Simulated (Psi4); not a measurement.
# doublet GaBH3ClO+: levels of theory compared

We compute a comparison of 3 runs (UPBE/6-31G*, USVWN5/6-31G*, UTPSS/6-31G*) of doublet GaBH3ClO+. 

Program for the calculation: Psi4 1.11.

## (1) Starting point

GaBH3ClO+ has 7 atoms, charge +1, and is taken as a doublet. SMILES of the parent species: `O[B](Cl)[GaH2]`. Geometry: relaxed at PBE0-D4/def2-TZVP. This is one conformer, not always the lowest. That shape belongs to the parent species and isn't relaxed for this state.

Bond lengths: O1–B2 1.344 Å, B2–Cl3 1.789 Å, B2–Ga4 2.095 Å, O1–H5 0.965 Å, Ga4–H6 1.572 Å, Ga4–H7 1.572 Å. Angles: O1–B2–Cl3 118.4°, O1–B2–Ga4 123.4°, Cl3–B2–Ga4 118.3°, B2–O1–H5 114.1°, B2–Ga4–H6 121.3°, B2–Ga4–H7 121.3°, H6–Ga4–H7 117.4°.

## (2) The energy at UPBE/6-31G(d) (spherical functions) (run 1)

calc.inp reads:

```
memory 2200 mb

molecule geom {
  1 2
  O     -0.845500    -1.229100     0.927100
  B     -0.031900    -0.664900     0.017900
  Cl     0.899000    -1.736200    -1.070500
  Ga     0.202400     1.406200    -0.190800
  H     -0.850900    -2.194300     0.905900
  H     -0.691300     2.232500    -1.186100
  H      1.318000     2.185900     0.596500
  symmetry c1
}

set basis 6-31G*
set reference uks
set puream true
set e_convergence 1e-09
set d_convergence 1e-08
set scf_type pk
set dft_radial_points 99
set dft_spherical_points 590
set maxiter 100

e_tot, wfn = energy('pbe', return_wfn=True)
print_variables()
```

Run with:

```console
$ psi4 -i calc.inp -o calc.out -n 1
```

calc.out:

```text
[...]
  Running in c1 symmetry.
[...]
  Nuclear repulsion =  275.852652829301860
[...]
  Multiplicity = 2
[...]
  Nalpha       = 32
  Nbeta        = 31
[...]
    Number of basis functions: 84
[...]
   @UKS iter   1: -2483.30630468001482   -5.62493e-01   3.74663e-02 DIIS/ADIIS
[...]
   @UKS iter  18: -2485.73696541227537   -9.54969e-12   9.64417e-09 DIIS
[...]
   @S^2 Observed:                7.523068424E-01
[...]
  @UKS Final Energy: -2485.73696541227537
   => Energetics <=
    Nuclear Repulsion Energy =            275.8526528293018600
    One-Electron Energy =               -3991.1852490722303628
    Two-Electron Energy =                1345.6931274990297425
    DFT Exchange-Correlation Energy =    -116.0974966683764933
    Empirical Dispersion Energy =           0.0000000000000000
    VV10 Nonlocal Energy =                  0.0000000000000000
    Total Energy =                      -2485.7369654122753673
[...]
 Multipole Moments:
 ------------------------------------------------------------------------------------
     Multipole            Electronic (a.u.)      Nuclear  (a.u.)        Total (a.u.)
 ------------------------------------------------------------------------------------
 L = 1.  Multiply by 2.5417464519 to convert [e a0] to [Debye]
 Dipole X            :          0.8034340           -1.0240106           -0.2205766
 Dipole Y            :          4.0982826           -4.4198564           -0.3215738
 Dipole Z            :         -0.7981519            1.0399872            0.2418354
 Magnitude           :                                                    0.4588552
[...]
```

Wall time 19 s (1 thread of Intel Xeon 6975P-C (Granite Rapids), shared host); peak memory 1 GiB.

## (3) Energy and forces at USVWN5/6-31G(d) (spherical functions) (run 2)

job.dat reads:

```
memory 2200 MB

molecule geom {
  1 2
  O     -1.59776344    -2.32266238     1.75196509
  B     -0.06028226    -1.25647890     0.03382610
  Cl     1.69886379    -3.28094250    -2.02295182
  Ga     0.38248057     2.65733288    -0.36055974
  H     -1.60796796    -4.14662604     1.71190290
  H     -1.30636767     4.21881357    -2.24140416
  H      2.49065903     4.13075234     1.12722163
  units au
  symmetry c1
}

set basis 6-31G*
set reference uks
set puream true
set e_convergence 1e-09
set d_convergence 1e-08
set scf_type pk
set dft_radial_points 99
set dft_spherical_points 590
set maxiter 100

e, wfn = gradient('scf', dft_functional={"name": "SVWN5", "x_functionals": {"LDA_X": {}}, "c_functionals": {"LDA_C_VWN": {}}}, return_wfn=True)
oeprop(wfn, 'MAYER_INDICES', 'MULLIKEN_CHARGES', 'LOWDIN_CHARGES', title='SCF')
```

Run with:

```console
$ psi4 -n 1 job.dat job.out
```

job.out:

```text
[...]
  Running in c1 symmetry.
[...]
  Nuclear repulsion =  275.852652696018652
[...]
  Multiplicity = 2
[...]
  Nalpha       = 32
  Nbeta        = 31
[...]
    Number of basis functions: 84
[...]
   @UKS iter   1: -2478.55213011972182   -5.29487e-01   3.75496e-02 DIIS/ADIIS
[...]
   @UKS iter  18: -2480.99869384035628   -1.81899e-12   7.00814e-09 DIIS
[...]
   @S^2 Observed:                7.513485250E-01
[...]
  @UKS Final Energy: -2480.99869384035628
   => Energetics <=
    Nuclear Repulsion Energy =            275.8526526960186516
    One-Electron Energy =               -3990.9597868050454963
    Two-Electron Energy =                1345.4114917912759211
    DFT Exchange-Correlation Energy =    -111.3030515226053296
    Empirical Dispersion Energy =           0.0000000000000000
    VV10 Nonlocal Energy =                  0.0000000000000000
    Total Energy =                      -2480.9986938403562817
[...]
  -Total Gradient:
     Atom            X                  Y                   Z
    ------   -----------------  -----------------  -----------------
       1       -0.016322248658    -0.052446784897     0.017083320241
       2        0.010678740875     0.075913357852    -0.010034072398
       3        0.004334932842    -0.030621336563    -0.005796531267
       4       -0.005479826291    -0.032131139630     0.005343058699
       5        0.003579908037     0.019954567120    -0.003496104472
       6        0.008903751955     0.009484623900     0.004910985650
       7       -0.005685925556     0.009845270307    -0.008021008100
[...]
```

Wall time 19 s (1 thread of Intel Xeon 6975P-C (Granite Rapids), shared host); peak memory 0.51 GiB.

## (4) Energy and forces at UTPSS/6-31G(d) (spherical functions) (run 3)

job.inp reads:

```
memory 2200 MB

molecule {
  1 2
  O     -0.845500    -1.229100     0.927100
  B     -0.031900    -0.664900     0.017900
  Cl     0.899000    -1.736200    -1.070500
  Ga     0.202400     1.406200    -0.190800
  H     -0.850900    -2.194300     0.905900
  H     -0.691300     2.232500    -1.186100
  H      1.318000     2.185900     0.596500
  units angstrom
  symmetry c1
  no_reorient
  no_com
}

set basis 6-31G*
set reference uks
set puream true
set e_convergence 1e-09
set d_convergence 1e-08
set scf_type pk
set dft_radial_points 99
set dft_spherical_points 590
set maxiter 100

result, w = gradient('tpss', return_wfn=True)
```

Run with:

```console
$ psi4 -n 1 job.inp job.out
```

job.out:

```text
[...]
  Running in c1 symmetry.
[...]
  Nuclear repulsion =  275.852652829301860
[...]
  Multiplicity = 2
[...]
  Nalpha       = 32
  Nbeta        = 31
[...]
    Number of basis functions: 84
[...]
   @UKS iter   1: -2483.98064451233813   -6.18769e-01   3.72211e-02 ADIIS/DIIS
[...]
   @UKS iter  19: -2486.36691858676477   -4.54747e-12   6.40058e-09 DIIS
[...]
   @S^2 Observed:                7.536151214E-01
[...]
  @UKS Final Energy: -2486.36691858676477
   => Energetics <=
    Nuclear Repulsion Energy =            275.8526528293018600
    One-Electron Energy =               -3991.0714058019329968
    Two-Electron Energy =                1345.5968360816104905
    DFT Exchange-Correlation Energy =    -116.7450016957439374
    Empirical Dispersion Energy =           0.0000000000000000
    VV10 Nonlocal Energy =                  0.0000000000000000
    Total Energy =                      -2486.3669185867647684
[...]
  -Total Gradient:
     Atom            X                  Y                   Z
    ------   -----------------  -----------------  -----------------
       1       -0.008159956225    -0.044288256957     0.008033683561
       2        0.008699126808     0.075554480003    -0.007794856975
       3       -0.000780170374    -0.025312264863     0.000167378734
       4       -0.006690825484    -0.043055807554     0.006413315929
       5        0.003478226541     0.016331877347    -0.003483567251
       6        0.008531178650     0.010215119584     0.004359544903
       7       -0.005074316805     0.010554180310    -0.007699052076
[...]
```

It took 60 s on 1 thread of Intel Xeon 6975P-C (Granite Rapids), shared host; peak memory 1.2 GiB.

## (5) The series

```csv
run,level,task,properties,energy (Eh),HOMO energy (eV),LUMO energy (eV),⟨S²⟩,wall time
1,UPBE/6-31G* (spherical functions),energy,–,-2485.736965,-13.00,-12.47,0.752,19 s
2,USVWN5/6-31G* (spherical functions),gradient,"(mayer, mulliken, lowdin)",-2480.998694,-13.05,-12.69,0.751,19 s
3,UTPSS/6-31G* (spherical functions),gradient,–,-2486.366919,-13.19,-12.49,0.754,60 s
```

## (6) What came out

| quantity | value |
| --- | --- |
| run 3: total energy | -2486.36692 Eh |
| run 3: HOMO energy (highest over α and β) | -13.19 eV |
| run 3: LUMO energy (lowest over α and β) | -12.49 eV |
| run 3: ⟨S²⟩ | 0.754 |
| run 3: largest force on an atom | 3.931 eV/Å |

**Reading.** Totals of different functionals can't be ranked against each other. All runs together took 98 s, the longest 60 s.
